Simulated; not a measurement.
# NaLiTi: a trial structure relaxed, part 3 of 4

Where does NaLiTi go from the start given, KZnP type (P6_3/mmc, No. 194)?

DFT PBE, scalar-relativistic, plane waves, PAW.

### Step 4. A loose first relaxation (candidate A)

Contents of input.yaml:

```yaml
crystal:
  lattice:
    - [5.0686153646, 0.0, 0.0]
    - [-2.5343076823, 4.3895496678, 0.0]
    - [0.0, 0.0, 5.752219888]
  atoms:
    - { symbol: Na, position: [0.0, 0.0, 0.0] }
    - { symbol: Na, position: [0.0, 0.0, 0.5] }
    - { symbol: Li, position: [0.3333333333, 0.6666666667, 0.75] }
    - { symbol: Li, position: [0.6666666667, 0.3333333333, 0.25] }
    - { symbol: Ti, position: [0.3333333333, 0.6666666667, 0.25] }
    - { symbol: Ti, position: [0.6666666667, 0.3333333333, 0.75] }
basis:
  ecutwfc: 420
kpoints:
  mp_grid: { grid: [6, 6, 4] }
hamiltonian:
  xc: pbe
scf:
  occupations: { method: gaussian, width: 0.1 }
  lower_state_search: "off"
output:
  forces: true
  stress: true
  eigenvalues: true
relax:
  adjacent_minimum: "off"
  f_tol: 0.04
  max_steps: 70
  cell: { stress_tol: 0.4 }
```

Started as:

```console
> dft run input.yaml --threads 1 --pin off --max-ram 2560MiB --backend cpu --events-out ev --progress --plain --runs-dir out
```

Output:

```text
Warning: RAYON_NUM_THREADS=1 ignored (pool sized by the plan → 1); use --threads N
Engine: dft, aarch64-unknown-linux-gnu
Pseudopotentials: kind: paw
Pseudopotential: Na, paw, valence charge 9, recommended cutoff 420 eV (normal), Na.paw
Pseudopotential: Li, paw, valence charge 3, recommended cutoff 420 eV (normal), Li.paw
Pseudopotential: Ti, paw, valence charge 12, recommended cutoff 420 eV (normal), Ti.paw
Functional definition: PBE
  parameter kappa = 0.804
  parameter beta = 0.06672455060314922
  exchange = pbe_x(kappa = kappa, mu = beta*pi^2/3)
  correlation = pbe_c(beta = beta)
Crystal: 6 atoms, lattice volume = 127.981 Å³
Basis set: ecut = 420 eV, 2521 PW (Γ), exchange–correlation on 72×72×80 points (8 copies of the dense FFT grid, shifted against one another)
Bands: 30, of which v1, the nominal top of the filled ones, is band 24 counted from 1 (23 counted from 0)
Symmetry: 24 space group operations
Space group: P63/mmc (ITA 194), of the structure as read, at distance tolerance 5.0e-5 Å
k-points: 21 of 144
Non-local potential: Na, projectors of the file, l = 0: 3, l = 1: 2, l = 2: 1
Non-local potential: Li, projectors of the file, l = 0: 3, l = 1: 2, l = 2: 1
Non-local potential: Ti, projectors of the file, l = 0: 3, l = 1: 2, l = 2: 3, l = 3: 1
PAW form: soft (Blöchl's): semilocal exchange-correlation on the pseudo side does not see the compensation charge
PAW one-centre angular grid: Na, 110 points (default); XC on 64 Gauss nodes
PAW one-centre angular grid: Li, 110 points (default); XC on 64 Gauss nodes
PAW one-centre angular grid: Ti, 590 points (default); XC on 64 Gauss nodes
Initial density: superposition of atomic densities (neutral atoms: chi_scale 0, normalization atom), corrected by the library's trained network
Initial wavefunctions: pseudopotential atomic-orbital guess
Functional: x = pbe(κ = 0.804, μ = 0.2195149727645171), c = pbe(β = 0.06672455060314922)
SCF iter   1: F=—  HF=-8376.407201 eV  |F-HF|=—  |Δ(HF+E_count)|=         —  Δρ=4.32e-3  dr2=1.16e-2  ethr=1.77e-3  ⟨swp⟩=4.8  Hψ=2323  notcnv=0
preconditioner: auto → Kerker (q_TF=auto, 2.317 Å⁻¹)  [metal: Δε(μ)=0.004 eV  Ē_g=1.605 eV  σ=0.100 eV  W_gap=0.02  n_scr=22 (ndim 8)  ℏωp=11.4 eV  f_vac=0.000  D(μ)=11.97/eV (n_scr^D=156)]
SCF iter   2: F=—  HF=-8376.406887 eV  |F-HF|=—  |Δ(HF+E_count)|=   3.14e-4  Δρ=2.32e-3  dr2=2.97e-3  ethr=2.41e-5  ⟨swp⟩=1.6  Hψ=849  notcnv=0
SCF iter   3: F=—  HF=-8376.407653 eV  |F-HF|=—  |Δ(HF+E_count)|=   7.66e-4  Δρ=8.26e-4  dr2=5.61e-4  ethr=6.18e-6  ⟨swp⟩=1.2  Hψ=635  notcnv=0
SCF iter   4: F=—  HF=-8376.407803 eV  |F-HF|=—  |Δ(HF+E_count)|=   1.50e-4  Δρ=1.44e-4  dr2=4.23e-5  ethr=1.17e-6  ⟨swp⟩=1.9  Hψ=696  notcnv=0
SCF iter   5: F=—  HF=-8376.407798 eV  |F-HF|=—  |Δ(HF+E_count)|=   5.30e-6  Δρ=5.11e-5  dr2=3.02e-6  ethr=8.81e-8  ⟨swp⟩=2.0  Hψ=758  notcnv=0
SCF iter   6: F=—  HF=-8376.407798 eV  |F-HF|=—  |Δ(HF+E_count)|=   1.13e-8  Δρ=2.86e-5  dr2=1.61e-6  ethr=6.30e-9  ⟨swp⟩=2.4  Hψ=1075  notcnv=0
SCF iter   7: F=-8376.407797 eV  HF=-8376.407797 eV  |F-HF|=3.42e-8  |Δ(HF+E_count)|=   2.12e-7  Δρ=6.24e-6  dr2=8.24e-8  ethr=2.08e-10  ⟨swp⟩=3.0  Hψ=2391  notcnv=0
SCF 1 converged in 7 iterations: F = -8376.407797 eV  dr2 = 8.24e-8
relax step   1: F+E_penalty+E_count = -8376.40779730 eV  Δ(F+E_penalty+E_count) = +0.000e0 eV  max|allowed force component| = 1.696e-17 eV/Å  Δτ_max = 0.0000 Å  P = -0.135 GPa  Ω = 127.981 Å³  (7 SCF iters, dr2 threshold 1.00e-7 eV, accepted)
Crystal: 6 atoms, lattice volume = 127.638 Å³
Basis set: ecut = 420 eV, 2497 PW (Γ), exchange–correlation on 72×72×80 points (8 copies of the dense FFT grid, shifted against one another)
Initial density: handed on by an earlier stage of this run
Initial wavefunctions: those handed on with the density
iter 1 solved again at ethr=2.33e-6 eV; its pass at ethr=3.10e-3 eV (dr2=1.12e-3 eV) is discarded
SCF iter   1: F=—  HF=-8376.413672 eV  |F-HF|=—  |Δ(HF+E_count)|=         —  Δρ=1.09e-3  dr2=1.17e-3  ethr=2.33e-6  ⟨swp⟩=2.0  Hψ=2927  notcnv=0
preconditioner: auto → Kerker (q_TF=auto, 2.318 Å⁻¹)  [metal: Δε(μ)=0.029 eV  Ē_g=1.610 eV  σ=0.100 eV  W_gap=0.16  n_scr=22 (ndim 8)  ℏωp=11.4 eV  f_vac=0.000  D(μ)=11.48/eV (n_scr^D=144)]
SCF iter   2: F=—  HF=-8376.413491 eV  |F-HF|=—  |Δ(HF+E_count)|=   1.81e-4  Δρ=3.92e-4  dr2=1.59e-4  ethr=2.33e-6  ⟨swp⟩=2.0  Hψ=708  notcnv=0
SCF iter   3: F=—  HF=-8376.413476 eV  |F-HF|=—  |Δ(HF+E_count)|=   1.50e-5  Δρ=1.76e-4  dr2=4.48e-5  ethr=3.32e-7  ⟨swp⟩=1.2  Hψ=634  notcnv=0
SCF iter   4: F=—  HF=-8376.413479 eV  |F-HF|=—  |Δ(HF+E_count)|=   3.11e-6  Δρ=5.02e-5  dr2=6.43e-6  ethr=9.33e-8  ⟨swp⟩=2.0  Hψ=765  notcnv=0
SCF iter   5: F=—  HF=-8376.413478 eV  |F-HF|=—  |Δ(HF+E_count)|=   9.97e-7  Δρ=2.57e-5  dr2=8.67e-7  ethr=1.34e-8  ⟨swp⟩=2.0  Hψ=755  notcnv=0
SCF iter   6: F=-8376.413478 eV  HF=-8376.413478 eV  |F-HF|=1.52e-8  |Δ(HF+E_count)|=   2.03e-7  Δρ=6.30e-6  dr2=5.72e-8  ethr=1.25e-9  ⟨swp⟩=5.0  Hψ=2244  notcnv=0
SCF 2 converged in 6 iterations: F = -8376.413478 eV  dr2 = 5.72e-8
relax step   2: F+E_penalty+E_count = -8376.41347765 eV  Δ(F+E_penalty+E_count) = -5.680e-3 eV  max|allowed force component| = 9.252e-18 eV/Å  Δτ_max = 0.0000 Å  P = -0.112 GPa  Ω = 127.638 Å³  energy of the carried Pulay correction = +1.044e-5 eV  (6 SCF iters, dr2 threshold 6.00e-7 eV, accepted)
Initial wavefunctions: pseudopotential atomic-orbital guess (no wavefunctions were taken with the density)
iter 1 solved again at ethr=3.22e-8 eV; its pass at ethr=3.10e-3 eV (dr2=1.55e-5 eV) is discarded
SCF iter   1: F=—  HF=-8376.413401 eV  |F-HF|=—  |Δ(HF+E_count)|=         —  Δρ=1.02e-4  dr2=3.28e-7  ethr=3.22e-8  ⟨swp⟩=3.4  Hψ=4234  notcnv=0
preconditioner: auto → Kerker (q_TF=auto, 2.318 Å⁻¹)  [metal: Δε(μ)=0.030 eV  Ē_g=1.606 eV  σ=0.100 eV  W_gap=0.17  n_scr=22 (ndim 8)  ℏωp=11.4 eV  f_vac=0.000  D(μ)=11.41/eV (n_scr^D=144)]
SCF iter   2: F=—  HF=-8376.413439 eV  |F-HF|=—  |Δ(HF+E_count)|=   3.83e-5  Δρ=5.19e-5  dr2=1.08e-7  ethr=6.84e-10  ⟨swp⟩=2.0  Hψ=1061  notcnv=0
SCF iter   3: F=—  HF=-8376.413463 eV  |F-HF|=—  |Δ(HF+E_count)|=   2.36e-5  Δρ=2.88e-6  dr2=1.61e-8  ethr=2.24e-10  ⟨swp⟩=2.4  Hψ=927  notcnv=0
iter 4 did not close the SCF: its close was put off for the readings that it lacked (scf_convergence_deferred on its scf_iter line)
SCF iter   4: F=-8376.413463 eV  HF=-8376.413463 eV  |F-HF|=9.05e-9  |Δ(HF+E_count)|=   1.08e-8  Δρ=1.48e-6  dr2=2.13e-9  ethr=3.36e-11  ⟨swp⟩=2.0  Hψ=730  notcnv=0
iter 5 did not close the SCF: its close was put off for the readings that it lacked (scf_convergence_deferred on its scf_iter line)
SCF iter   5: F=-8376.413463 eV  HF=-8376.413463 eV  |F-HF|=3.64e-11  |Δ(HF+E_count)|=   9.48e-9  Δρ=3.60e-7  dr2=2.39e-10  ethr=4.43e-12  ⟨swp⟩=2.0  Hψ=755  notcnv=0
SCF iter   6: F=-8376.413463 eV  HF=-8376.413463 eV  |F-HF|=3.64e-11  |Δ(HF+E_count)|=  4.37e-11  Δρ=1.64e-7  dr2=5.51e-11  ethr=1.00e-12  ⟨swp⟩=2.0  Hψ=1736  notcnv=0
SCF 3 converged in 6 iterations: F = -8376.413463 eV  dr2 = 5.51e-11
relax step   3: F+E_penalty+E_count = -8376.41346258 eV  Δ(F+E_penalty+E_count) = +1.507e-5 eV  max|allowed force component| = 1.850e-17 eV/Å  Δτ_max = 0.0000 Å  P = -0.112 GPa  Ω = 127.638 Å³  stress off target by 2.34e-1 GPa  SCF on the basis re-selected at this cell (its energy is not comparable with the rows above)  (6 SCF iters)
basis re-selected at this cell: Δ(F+E_penalty+E_count) = +1.507e-5 eV, ΔP = +0.000 GPa vs the last step (what re-selecting the basis moved, of the pressure what is left beyond the Pulay correction that the steps carried, after the strain that the cell walked since its last selection, with what the two solves' SCF thresholds leave and, on support functions, any second-order correction that the steps lacked; it is no measure of the basis error at this ecutwfc). This SCF's stress stands 2.34e-1 GPa from its target on what of the cell is left free (relax.cell.stress_tol is 4.00e-1 GPa) and its largest allowed force component is 1.85e-17 eV/Å (relax.f_tol is 4.00e-2 eV/Å): within both
SCF converged after 6 iterations
Free energy (F): -8376.413463 eV
Harris-Foulkes:  -8376.413463 eV  (|F-HF|=3.64e-11)
Internal energy: -8376.356426 eV  (E = F + TS)
E sigma→0 (E₀):  -8376.384944 eV
Entropy (-TS):   -0.057037 eV (-9.506 meV/atom)
Fermi energy:    5.031212 eV
--- Per-component energies (eV) ---
  E_band       = -1077.994510
  E_kinetic    = 821.390121
  E_local      = -5132.198080  (includes V_loc(G=0)·N_el)
  E_nonlocal   = 187.098040
  E_hartree    = 1928.031258
  E_xc         = -287.725437
  E_vxc        = -362.793275  (∫ρ·V_xc dr)
  E_paw        = -2664.597913  (= ΣΔE_a)
  E_vpaw       = -447.554531  (= ΣTr[D̂ρ^β])
  E_aug_tail   = 0.000264  (compensation charges beyond the density's cutoff)
  E_ewald      = -3228.354680
  E_smearing   = -0.057037  (= −TS)
  E_closure    = 0.000000  (closes the sum)
  Σ components = -8376.413463   (vs F -8376.413463, Δ=0.00e0)
--- Forces (eV/Å), atoms counted from 1 ---
  atom   1  Na     0.00000000     0.00000000     0.00000000
  atom   2  Na     0.00000000     0.00000000     0.00000000
  atom   3  Li     0.00000000     0.00000000     0.00000000
  atom   4  Li    -0.00000000    -0.00000000     0.00000000
  atom   5  Ti    -0.00000000    -0.00000000     0.00000000
  atom   6  Ti     0.00000000     0.00000000     0.00000000
  max |Σ_I F_I| component: 4.63e-18 eV/Å
--- Stress (GPa, compression-positive) ---
       -0.051054       0.000000       0.000000
        0.000000      -0.051054       0.000000
        0.000000       0.000000      -0.233954
  P = ⅓ Tr σ = -0.1120 GPa (-1.120 kbar)
--- Band table (eV; the first three rows and the last of 21) ---
  k-point 0: bands = ["-52.4126", "-52.4115", "-46.7046", "-46.6830", "-40.3821", "-40.3817", "-28.6746", "-28.6746", "-28.6697", "-28.6697", "-28.6496", "-28.6386", "-18.8212", "-18.6129", "-18.6129", "-18.5811", "-18.5811", "-18.5795", "0.7244", "4.2007", "4.7302", "4.8408", "4.8408", "4.9949", "4.9949", "5.2183", "5.2183", "5.7151", "5.9294", "5.9294"]
  k-point 1: bands = ["-52.4124", "-52.4117", "-46.7014", "-46.6862", "-40.3821", "-40.3818", "-28.6739", "-28.6739", "-28.6704", "-28.6704", "-28.6478", "-28.6400", "-18.7863", "-18.6154", "-18.6082", "-18.6082", "-18.5858", "-18.5858", "1.0084", "3.1339", "4.7010", "4.7010", "4.8310", "4.8310", "4.9143", "5.4925", "5.4925", "5.5429", "5.9977", "5.9977"]
  k-point 2: bands = ["-52.4121", "-52.4121", "-46.6938", "-46.6938", "-40.3820", "-40.3820", "-28.6721", "-28.6721", "-28.6721", "-28.6721", "-28.6438", "-28.6438", "-18.7014", "-18.7014", "-18.5970", "-18.5970", "-18.5970", "-18.5970", "1.8426", "1.8426", "4.6626", "4.6626", "4.6626", "4.6626", "5.1983", "5.1983", "5.8592", "5.8592", "5.8592", "5.8592"]
  k-point 20: bands = ["-52.4120", "-52.4120", "-46.6938", "-46.6938", "-40.3821", "-40.3821", "-28.6731", "-28.6731", "-28.6725", "-28.6725", "-28.6430", "-28.6430", "-18.7011", "-18.7011", "-18.5980", "-18.5980", "-18.5973", "-18.5973", "3.3703", "3.3703", "3.9497", "3.9497", "4.3553", "4.3553", "5.3774", "5.3774", "5.4204", "5.4204", "5.9847", "5.9847"]
--- Relaxed structure (2 steps of the walk, 2 accepted, 1 SCFs on fresh bases) ---
  F+E_penalty+E_count = -8376.41346258 eV   max|allowed force component| = 1.850e-17 eV/Å   (the final SCF, on the basis selected at the relaxed cell)
  cell:  # Å, volume = 127.6384 Å³
    - [5.090380455277609, 0.0, 0.0]
    - [-2.5451902276388045, 4.4083987891982055, 0.0]
    - [0.0, 0.0, 5.6878776457376645]
  atoms:
    - { symbol: Na, position: [2.5750389298379626e-35, 8.378971629455177e-37, 0.0] }
    - { symbol: Na, position: [2.5978906706455674e-35, 1.2949319790976186e-36, 0.5] }
    - { symbol: Li, position: [0.3333333333333333, 0.6666666666666666, 0.75] }
    - { symbol: Li, position: [0.6666666666666666, 0.3333333333333333, 0.25] }
    - { symbol: Ti, position: [0.3333333333333333, 0.6666666666666666, 0.25] }
    - { symbol: Ti, position: [0.6666666666666666, 0.3333333333333333, 0.75] }
```

It took 15 s on 1 thread of Arm Neoverse V1, shared host; peak memory 0.4 GiB.

Step by step:

```csv
step,energy from step 1 (eV/cell),largest force component (eV/Å),pressure (GPa),volume (Å³)
1,0.0000,0.0000,-0.13,127.98
2,-0.0057,0.0000,-0.11,127.64
3,-0.0057,0.0000,-0.11,127.64
```

Step 1 is the start. Step 3 repeats the geometry before it on a plane-wave basis chosen anew for that cell, so its energy need not be comparable with the rows above.

|  | before | after | change |
| --- | --- | --- | --- |
| a (Å) | 5.069 | 5.090 | +0.4 % |
| b (Å) | 5.069 | 5.090 | +0.4 % |
| c (Å) | 5.752 | 5.688 | -1.1 % |
| volume (Å³/atom) | 21.33 | 21.27 | -0.3 % |
| shortest distance (Å) | 2.876 | 2.844 | -1.1 % |
| space group (0.01 Å) | P6_3/mmc | P6_3/mmc | same |

The run keeps the 24 symmetry operations of the start, so it could not have lowered the symmetry.

(Continued in part 4 of 4.)
